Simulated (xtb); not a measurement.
# C3H7FSi (SMILES C[C@@H]1[SiH2][C@@H]1F) at GFN0-xTB

Aim: the energy change on altering one bond length of C3H7FSi at GFN0-xTB, from 2 runs. 

Program for the calculation: xtb 6.7.1.

15 further runs of the same task are left out: 15 set aside as unsound or not needed.

**1. The molecule**

C3H7FSi: 12 atoms, total charge 0, spin state singlet. As SMILES, `C[C@@H]1[SiH2][C@@H]1F`. The coordinates come from a GFN2-xTB relaxation.

Bond lengths: C1–C2 1.511 Å, C2–Si3 1.895 Å, C2–C4 1.534 Å, Si3–C4 1.898 Å, C4–F5 1.374 Å, C1–H6 1.090 Å, C1–H7 1.088 Å, C1–H8 1.087 Å, C2–H9 1.086 Å, Si3–H10 1.448 Å, Si3–H11 1.450 Å, C4–H12 1.086 Å. Some angles: C1–C2–Si3 122.2°, C1–C2–C4 117.3°, Si3–C2–C4 66.2°, C2–Si3–C4 47.7°, C2–C4–Si3 66.1°, C2–C4–F5 115.7°, Si3–C4–F5 119.5°, C1–C2–H9 112.2°, Si3–C2–H9 118.1°, C4–C2–H9 112.7°.

**2. Energy and gradient at GFN0-xTB**

Input file xtb.inp:

```
$chrg 0
$spin 0
$end
```

Input file start.xyz:

```xyz
12

C     -0.036880     1.466250     0.455810
C     -0.005030    -0.037310     0.601330
Si     1.022730    -1.142400    -0.545400
C     -0.846730    -0.856990    -0.384650
F     -1.505960    -0.135180    -1.350440
H     -0.983830     1.862570     0.823020
H      0.771130     1.925120     1.022460
H      0.063000     1.752450    -0.588370
H     -0.139230    -0.353690     1.631830
H      1.668790    -0.506320    -1.673840
H      1.534830    -2.394360    -0.022150
H     -1.542830    -1.580130     0.030400
```

Run with:

```sh
$ xtb --grad --json --gfn 0 -I xtb.inp -- start.xyz > start.out 2> xtb.err
```

The log of the run:

```text
* xtb version 6.7.1
[...]
          :  # basis functions                  40          :
[...]
          :  # electrons                        30          :
[...]
 Zeroth order Hamiltonian       ...        0 min,  0.000 sec ( 12.650%)
[...]
         ::                     SUMMARY                     ::
         :::::::::::::::::::::::::::::::::::::::::::::::::::::
         :: total energy             -15.851672745455 Eh    ::
         :: gradient norm              0.032792639012 Eh/a0 ::
         :: HOMO-LUMO gap              3.502315438883 eV    ::
         ::.................................................::
         :: H0 energy                -15.951862810988 Eh    ::
         :: repulsion energy           0.182878221258 Eh    ::
         :: electrostat energy        -0.066861604917 Eh    ::
         :: -> Gsolv                   0.000000000000 Eh    ::
         ::    -> Gsasa                0.000000000000 Eh    ::
         ::    -> Gshift               0.000000000000 Eh    ::
         :: dispersion energy         -0.002993021437 Eh    ::
         :: short-range corr.         -0.012833529371 Eh    ::
         :: add. restraining           0.000000000000 Eh    ::
         :: total charge              -0.000000000000 e     ::
         :::::::::::::::::::::::::::::::::::::::::::::::::::::
[...]
        15        2.0000           -0.3777652             -10.2795 (HOMO)
        16                         -0.2490575              -6.7772 (LUMO)
[...]
     #   Z          covCN         q      C6AA      α(0)
     1   6 C        3.754    -0.309    30.166     7.926
     2   6 C        3.751    -0.213    27.704     7.596
     3  14 Si       3.599     0.466   139.297    21.878
     4   6 C        3.558    -0.014    24.131     7.231
     5   9 F        0.785    -0.235    11.650     3.932
     6   1 H        0.924     0.129     1.542     1.942
     7   1 H        0.925     0.103     1.756     2.072
     8   1 H        0.925     0.132     1.518     1.927
     9   1 H        0.925     0.093     1.850     2.127
    10   1 H        0.922    -0.100     5.558     3.687
    11   1 H        0.922    -0.117     6.197     3.893
    12   1 H        0.925     0.063     2.159     2.298
[...]
          | TOTAL ENERGY              -15.851672745455 Eh   |
          | GRADIENT NORM               0.032792639012 Eh/α |
          | HOMO-LUMO GAP               3.502315438883 eV   |
           -------------------------------------------------
[...]
```

Standard error:

```text
normal termination of xtb
```

Wall time 0.043 s (1 thread of Intel Xeon Platinum 8488C (Sapphire Rapids), shared host).

**3. The distorted shape**

Input file mol.xyz:

```xyz
12
C3H7FSi
C     -0.113705     1.654067     0.377313
C     -0.081855     0.150507     0.522833
Si     0.945905    -0.954583    -0.623897
C     -0.923555    -0.669173    -0.463147
F     -1.582785     0.052637    -1.428937
H     -1.060655     2.050387     0.744523
H      0.694305     2.112937     0.943963
H     -0.013825     1.940267    -0.666867
H     -0.216055    -0.165873     1.553333
H      1.591965    -0.318503    -1.752337
H      1.534830    -2.394360    -0.022150
H     -1.619655    -1.392313    -0.048097
```

Run with:

```sh
$ xtb mol.xyz -u 0 --grad --gfn 0 --json > run.log
```

The log of the run:

```text
* xtb version 6.7.1
[...]
          :  # basis functions                  40          :
[...]
          :  # electrons                        30          :
[...]
 Zeroth order Hamiltonian       ...        0 min,  0.001 sec ( 18.323%)
[...]
         ::                     SUMMARY                     ::
         :::::::::::::::::::::::::::::::::::::::::::::::::::::
         :: total energy             -15.838967946747 Eh    ::
         :: gradient norm              0.060247091144 Eh/a0 ::
         :: HOMO-LUMO gap              3.487685496751 eV    ::
         ::.................................................::
         :: H0 energy                -15.930760021715 Eh    ::
         :: repulsion energy           0.173721694536 Eh    ::
         :: electrostat energy        -0.066092061111 Eh    ::
         :: -> Gsolv                   0.000000000000 Eh    ::
         ::    -> Gsasa                0.000000000000 Eh    ::
         ::    -> Gshift               0.000000000000 Eh    ::
         :: dispersion energy         -0.003004029087 Eh    ::
         :: short-range corr.         -0.012833529371 Eh    ::
         :: add. restraining           0.000000000000 Eh    ::
         :: total charge               0.000000000000 e     ::
         :::::::::::::::::::::::::::::::::::::::::::::::::::::
[...]
        15        2.0000           -0.3778782             -10.2826 (HOMO)
        16                         -0.2497081              -6.7949 (LUMO)
[...]
     #   Z          covCN         q      C6AA      α(0)
     1   6 C        3.754    -0.308    30.142     7.922
     2   6 C        3.751    -0.212    27.699     7.596
     3  14 Si       3.430     0.449   145.160    22.742
     4   6 C        3.558    -0.015    24.144     7.233
     5   9 F        0.785    -0.235    11.652     3.932
     6   1 H        0.924     0.128     1.548     1.946
     7   1 H        0.925     0.102     1.766     2.078
     8   1 H        0.925     0.132     1.522     1.929
     9   1 H        0.925     0.091     1.867     2.137
    10   1 H        0.922    -0.100     5.574     3.692
    11   1 H        0.752    -0.093     5.516     3.706
    12   1 H        0.925     0.062     2.177     2.307
[...]
          | TOTAL ENERGY              -15.838967946747 Eh   |
          | GRADIENT NORM               0.060247091144 Eh/α |
          | HOMO-LUMO GAP               3.487685496751 eV   |
           -------------------------------------------------
[...]
```

Standard error:

```text
normal termination of xtb
```

It took 0.047 s on 1 thread of Intel Xeon Platinum 8488C (Sapphire Rapids), shared host.

**4. Results**

At GFN0-xTB:

| quantity | value |
| --- | --- |
| first shape: total energy | -15.85167 Eh |
| first shape: dipole moment | 3.40 D |
| first shape: HOMO energy | -10.28 eV |
| first shape: LUMO energy | -6.78 eV |
| first shape: HOMO–LUMO gap | 3.50 eV |
| first shape: dispersion energy | -7.86 kJ/mol |
| first shape: largest force on an atom | 0.996 eV/Å |
| first shape: mean polarisability (D4 model) | 66.5 bohr³ |
| distorted shape: total energy | -15.83897 Eh |
| distorted shape: dipole moment | 2.64 D |
| distorted shape: HOMO energy | -10.28 eV |
| distorted shape: LUMO energy | -6.79 eV |
| distorted shape: HOMO–LUMO gap | 3.49 eV |
| distorted shape: dispersion energy | -7.89 kJ/mol |
| distorted shape: largest force on an atom | 2.283 eV/Å |
| distorted shape: mean polarisability (D4 model) | 67.2 bohr³ |
| energy change with the Si3–H11 bond stretched from 1.450 to 1.668 Å | 0.346 eV |

**Reading.** With the Si3–H11 bond stretched from 1.450 to 1.668 Å the energy rises by 0.35 eV (8.0 kcal/mol). The first shape isn't relaxed at this level, so the change isn't measured from a minimum. The largest force (first shape) is 1.00 eV/Å: the shape isn't a stationary point for this species at this level.
